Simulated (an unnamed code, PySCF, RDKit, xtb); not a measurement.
# ZnHI: from the formula to a structure, part 2 of 2

Only the formula ZnHI is given. Aim: find the structure of lowest free energy at 298.15 K, then its properties.

xtb, the unnamed code and PySCF; isolated molecules.

## (13) Frequencies after a tight-binding relaxation (GFN2-xTB)

start.xyz

```xyz
3
c785
I      0.000000     0.000000    -2.137394
Zn     0.000000     0.000000     0.300651
H      0.000000     0.000000     1.836742
```

On the command line:

```bash
$ xtb start.xyz --gfn 2 --ohess tight
```

The log of the run, cut to the lines that bear on the results:

```text
* xtb version 6.7.1
[...]
          :  # basis functions                  15          :
[...]
          :  # electrons                        10          :
[...]
          :  Hamiltonian                  GFN2-xTB          :
[...]
          :  net charge                          0          :
          :  unpaired electrons                  0          :
[...]
   *** convergence criteria satisfied after 13 iterations ***
[...]
   *** GEOMETRY OPTIMIZATION CONVERGED AFTER 5 ITERATIONS ***
[...]
   *** convergence criteria satisfied after 3 iterations ***
[...]
         ::                     SUMMARY                     ::
         :::::::::::::::::::::::::::::::::::::::::::::::::::::
         :: total energy              -4.929759442194 Eh    ::
         :: gradient norm              0.000469980061 Eh/a0 ::
         :: HOMO-LUMO gap              7.055782320035 eV    ::
         ::.................................................::
         :: SCC energy                -4.942011032185 Eh    ::
         :: -> isotropic ES            0.039068913399 Eh    ::
         :: -> anisotropic ES          0.002258141708 Eh    ::
         :: -> anisotropic XC         -0.009842987708 Eh    ::
         :: -> dispersion             -0.001280168299 Eh    ::
         :: repulsion energy           0.012251589992 Eh    ::
         :: add. restraining           0.000000000000 Eh    ::
         :: total charge              -0.000000000000 e     ::
         :::::::::::::::::::::::::::::::::::::::::::::::::::::
[...]
         5        2.0000           -0.4278123             -11.6414 (HOMO)
         6                         -0.1685171              -4.5856 (LUMO)
[...]
     #   Z          covCN         q      C6AA      α(0)
     1  53          0.835    -0.172   384.512    33.851
     2  30          1.729     0.225   122.557    21.626
     3   1          0.893    -0.053     4.177     3.198
[...]
molecular dipole:
                 x           y           z       tot (Debye)
 q only:        0.000       0.000       0.645
   full:        0.000       0.000       2.053       5.219
molecular quadrupole (traceless):
[...]
          | TOTAL ENERGY               -4.929759442194 Eh   |
          | TOTAL ENTHALPY             -4.919195366479 Eh   |
          | TOTAL FREE ENERGY          -4.950313206196 Eh   |
          | GRADIENT NORM               0.000469973711 Eh/α |
[...]
```

## (14) Electronic excitations (TD-CAM-B3LYP/def2-SVPD)

An in-house driver calls PySCF's response routines at TD-CAM-B3LYP/def2-SVPD; it has no typed input.

The log of the run:

```text
coarse grid: 17944 points
cycle   1  E = -2075.8840444877  dE = -3.007e+01  |g| = 2.965e+00  |ddm| = 8.899e+00
cycle   2  E = -2072.0866837712  dE =  3.797e+00  |g| = 3.354e+00  |ddm| = 8.388e+00
cycle   3  E = -2076.9611475620  dE = -4.874e+00  |g| = 1.204e+00  |ddm| = 5.611e+00
cycle   4  E = -2077.5773659226  dE = -6.162e-01  |g| = 3.401e-01  |ddm| = 2.067e+00
cycle   5  E = -2077.5885641728  dE = -1.120e-02  |g| = 2.624e-01  |ddm| = 5.937e-01
cycle   6  E = -2077.6004421106  dE = -1.188e-02  |g| = 3.819e-02  |ddm| = 2.423e-01
cycle   7  E = -2077.6008689139  dE = -4.268e-04  |g| = 8.935e-03  |ddm| = 6.604e-02
cycle   8  E = -2077.6009077360  dE = -3.882e-05  |g| = 2.237e-03  |ddm| = 2.650e-02
cycle   9  E = -2077.6009093924  dE = -1.656e-06  |g| = 6.833e-04  |ddm| = 4.779e-03
final grid: 32456 points
cycle  10  E = -2077.6008714381  dE = -6.685e-08  |g| = 6.475e-04  |ddm| = 1.429e-03
cycle  11  E = -2077.6008714131  dE =  2.496e-08  |g| = 8.403e-04  |ddm| = 1.291e-03
cycle  12  E = -2077.6008715100  dE = -9.684e-08  |g| = 6.534e-05  |ddm| = 6.422e-04
cycle  13  E = -2077.6008715109  dE = -9.341e-10  |g| = 8.427e-06  |ddm| = 7.182e-05
converged SCF energy = -2077.6008715109

Static polarisability (au): isotropic 61.635, principal 51.024 51.025 82.855

Singlet excitations
state   eV       nm        f      main configurations
  1   5.6725    218.6   0.03595   H->L+2 0.86, H-1->L+2 0.11
  2   5.6726    218.6   0.03595   H-1->L+2 0.86, H->L+2 0.11
  3   5.7928    214.0   0.00000   H->L+1 0.40, H-1->L 0.40, H-1->L+1 0.09
  4   5.8441    212.2   0.00000   H-1->L 0.24, H->L+1 0.24, H->L 0.24
  5   5.8441    212.2   0.00000   H->L 0.24, H-1->L+1 0.24, H-1->L 0.24
  6   6.2269    199.1   0.02434   H-1->L+1 0.33, H->L 0.33, H-2->L+2 0.15
  7   6.6283    187.1   0.01430   H-2->L 0.97
  8   6.6283    187.1   0.01430   H-2->L+1 0.97

Triplet excitations (Tamm-Dancoff, eV): 5.3235 5.3235 5.5072
```

The roots found:

```csv
excited state,energy (eV),strength
1,5.673,0.0360
2,5.673,0.0360
3,5.793,0.0000
4,5.844,0.0000
5,5.844,0.0000
6,6.227,0.0243
7,6.628,0.0143
8,6.628,0.0143
```

## (15) The cation at the same geometry (PBE0/def2-TZVPD)

input.yaml

```yaml
crystal:
  periodic: [false, false, false]
  atoms:
    - {symbol: I, position_ang: [0.000000, 0.000000, -2.137394]}
    - {symbol: Zn, position_ang: [0.000000, 0.000000, 0.300651]}
    - {symbol: H, position_ang: [0.000000, 0.000000, 1.836742]}
basis:
  gaussian: {orbitals: def2-TZVPD}
total_charge: 1
magnetization: {spin_polarized: true, initial_magnetization: 1}
hamiltonian: {xc: pbe0}
```

On the command line:

```bash
$ dft run input.yaml --threads 1 --pin off --max-ram 2610MiB --events-out events.jsonl --progress --plain --runs-dir runs
```

The log of the run, cut to the lines that bear on the results:

```text
Warning: RAYON_NUM_THREADS=1 ignored (pool sized by the plan → 1); use --threads N
[... 7 set-up lines as earlier in the session ...]
1047 factors; their error is unknown
mean field evaluation 1: about -56515.5692 eV, gradient 3.2e1 eV
mean field evaluation 2: about -56484.7122 eV, gradient 8.7e1 eV
mean field evaluation 4: about -56521.4295 eV, gradient 7.0e0 eV
mean field evaluation 8: about -56521.7157 eV, gradient 1.7e-1 eV
mean field evaluation 16: about -56522.0486 eV, gradient 2.5e-3 eV
mean field evaluation 32: about -56521.1876 eV, gradient 7.9e-6 eV
mean field evaluation 64: about -56522.0486 eV, gradient 1.7e-5 eV
mean field -56522.04858480 eV, -2077.1469734707 hartree, gradient 1.7e-5 eV, S^2 0.753692; 5 other end points of the search recorded, 0 dependent functions left out
reference -56522.04861161 eV, -2077.1469744560 hartree; 28, 27 occupied and 91, 92 virtual orbitals, 1047 factors
Total energy: -56522.04861161 eV, -2077.1469744560 hartree
```

Wall time 24 s (1 thread of Arm Neoverse V1, shared host).

Difference from the parent: 9.97 eV.

## (16) The anion at the same geometry (PBE0/def2-TZVPD)

input.yaml: that of step 15 with these lines changed.

```diff
@@ -8,4 +8,5 @@
   gaussian: {orbitals: def2-TZVPD}
-total_charge: 1
+total_charge: -1
 magnetization: {spin_polarized: true, initial_magnetization: 1}
 hamiltonian: {xc: pbe0}
+scf: {lower_state_search: off}
```

On the command line:

```bash
$ dft run input.yaml --threads 1 --pin off --max-ram 2610MiB --events-out events.jsonl --progress --plain --runs-dir runs
```

The log of the run, cut to the lines that bear on the results:

```text
Warning: RAYON_NUM_THREADS=1 ignored (pool sized by the plan → 1); use --threads N
[... 2 set-up lines as earlier in the session ...]
[...]
1047 factors; their error is unknown
[...]
mean field -56531.52108343 eV, -2077.4950813748 hartree, gradient 3.1e-6 eV, S^2 0.751400; 0 other end points of the search recorded, 0 dependent functions left out
reference -56531.52111037 eV, -2077.4950823647 hartree; 29, 28 occupied and 90, 91 virtual orbitals, 1047 factors
Total energy: -56531.52111037 eV, -2077.4950823647 hartree
Checks for a lower state left out: stability, starts, cluster_reference, orbital_swaps, neighbouring_geometries, increment
```

Run time: 5.4 s. Hardware: 1 thread of Arm Neoverse V1, shared host.

Parent less the species with the added electron: -0.50 eV. The extra electron isn't bound at this geometry, so the number measures the basis, not the molecule.

## (17) The triplet at the same geometry (PBE0/def2-TZVPD)

input.yaml

```yaml
basis:
  gaussian:
    orbitals: def2-TZVPD
crystal:
  periodic: [false, false, false]
  atoms:
    - {symbol: I, position_ang: [0.000000, 0.000000, -2.137394]}
    - {symbol: Zn, position_ang: [0.000000, 0.000000, 0.300651]}
    - {symbol: H, position_ang: [0.000000, 0.000000, 1.836742]}
magnetization:
  spin_polarized: true
  initial_magnetization: 2
hamiltonian:
  xc: pbe0
```

On the command line:

```bash
$ dft run input.yaml --threads 1 --pin off --max-ram 2610MiB --events-out events.jsonl --progress --plain --runs-dir runs
```

The log of the run, cut to the lines that bear on the results:

```text
Warning: RAYON_NUM_THREADS=1 ignored (pool sized by the plan → 1); use --threads N
[... 2 set-up lines as earlier in the session ...]
[...]
1047 factors; their error is unknown
[...]
mean field -56526.56285037 eV, -2077.3128696707 hartree, gradient 2.8e-6 eV, S^2 2.006734; 22 other end points of the search recorded, 0 dependent functions left out
reference -56526.56289845 eV, -2077.3128714375 hartree; 29, 27 occupied and 90, 92 virtual orbitals, 1047 factors
Total energy: -56526.56289845 eV, -2077.3128714375 hartree
```

Wall time 1.9 min (1 thread of Arm Neoverse V1, shared host).

It lies 5.46 eV above the singlet.

## (18) Stability of the closed-shell solution (PBE0/def2-SVP)

geometry.xyz

```xyz
3

I      0.000000     0.000000    -2.137394
Zn     0.000000     0.000000     0.300651
H      0.000000     0.000000     1.836742
```

input.py

```python
# [ZnH][I]
from pyscf import gto, dft

mol = gto.M(
    atom='geometry.xyz',
    max_memory=1860,
    spin=0,
    ecp={'I': 'def2-svp'},
    charge=0,
    verbose=3,
    basis='def2-svp',
)

mf = dft.RKS(mol)
mf.xc = 'pbe0'
mf = mf.density_fit(auxbasis='def2-universal-jkfit')
mf.grids.level = 3
mf.max_cycle = 100
mf.kernel()
if not mf.converged:
    mf = mf.newton().run(mf.mo_coeff, mf.mo_occ)

etot = mf.e_tot
print('E(%s) = %.9f' % ('PBE0', etot))
mo_i, mo_e, stable_i, stable_e = mf.stability(internal=True, external=True, return_status=True)
print('stable: internal', stable_i, 'external', stable_e)
```

On the command line:

```bash
$ OMP_NUM_THREADS=1 python input.py
```

The log of the run:

```text
converged SCF energy = -2077.24360135912
E(PBE0) = -2077.243601359
<class 'pyscf.df.df_jk.DFRKS'> wavefunction is stable in the internal stability analysis
<class 'pyscf.df.df_jk.DFRKS'> wavefunction is stable in the real -> complex stability analysis
<class 'pyscf.df.df_jk.DFRKS'> wavefunction is stable in the RHF/RKS -> UHF/UKS stability analysis
stable: internal True external True
```

## (19) Results

What follows sums up all 2 parts.

| quantity | value |
| --- | --- |
| lowest structure found | [ZnH][I], singlet, C∞v |
| next finalist | [ZnH][I], triplet, 69.4 kcal/mol higher in G |
| share at equilibrium, among the finalists | 100.0 % |
| funnel | 3 starts, 2 minima at GFN2-xTB, 4 screening runs, 3 relaxed, 2 ranked |
| harmonic wavenumbers, lowest and highest (PBE0-D3(BJ)/def2-SVP) | 257 and 1894 cm⁻¹ |
| rotational constants, same geometry | 0.06328 cm⁻¹ |
| dipole moment (PBE0/def2-TZVPD) | 1.24 D |
| HOMO energy (PBE0/def2-TZVPD) | -7.71 eV |
| LUMO energy (PBE0/def2-TZVPD) | -0.87 eV |
| HOMO–LUMO gap (PBE0/def2-TZVPD) | 6.84 eV |
| lowest excitation (TD-CAM-B3LYP/def2-SVPD) | 5.67 eV (f = 0.036) |
| lowest triplet excitation, same level, Tamm-Dancoff | 5.32 eV |
| vertical ionisation energy | 9.97 eV |
| vertical electron affinity | -0.50 eV (unbound: the value depends on the basis) |
| vertical triplet less singlet | +5.46 eV |

What this shows: `[ZnH][I]` comes out lowest. Among the finalists first place is clear (69.4 kcal/mol); structures outside the list aren't covered. PBE0-D3(BJ)/def2-SVP, HF/def2-TZVPP and MP2/def2-TZVPP already put its bonding pattern lowest among the structures in one piece. Spin-orbit coupling, which matters for elements this heavy, is left out. A candidate that fell apart on refinement lay below the next finalist; fragments are not ranked, and their entropy would favour them further. The search is not exhaustive (a finite list of starts, one conformer a finalist), so a lower isomer can't be ruled out.
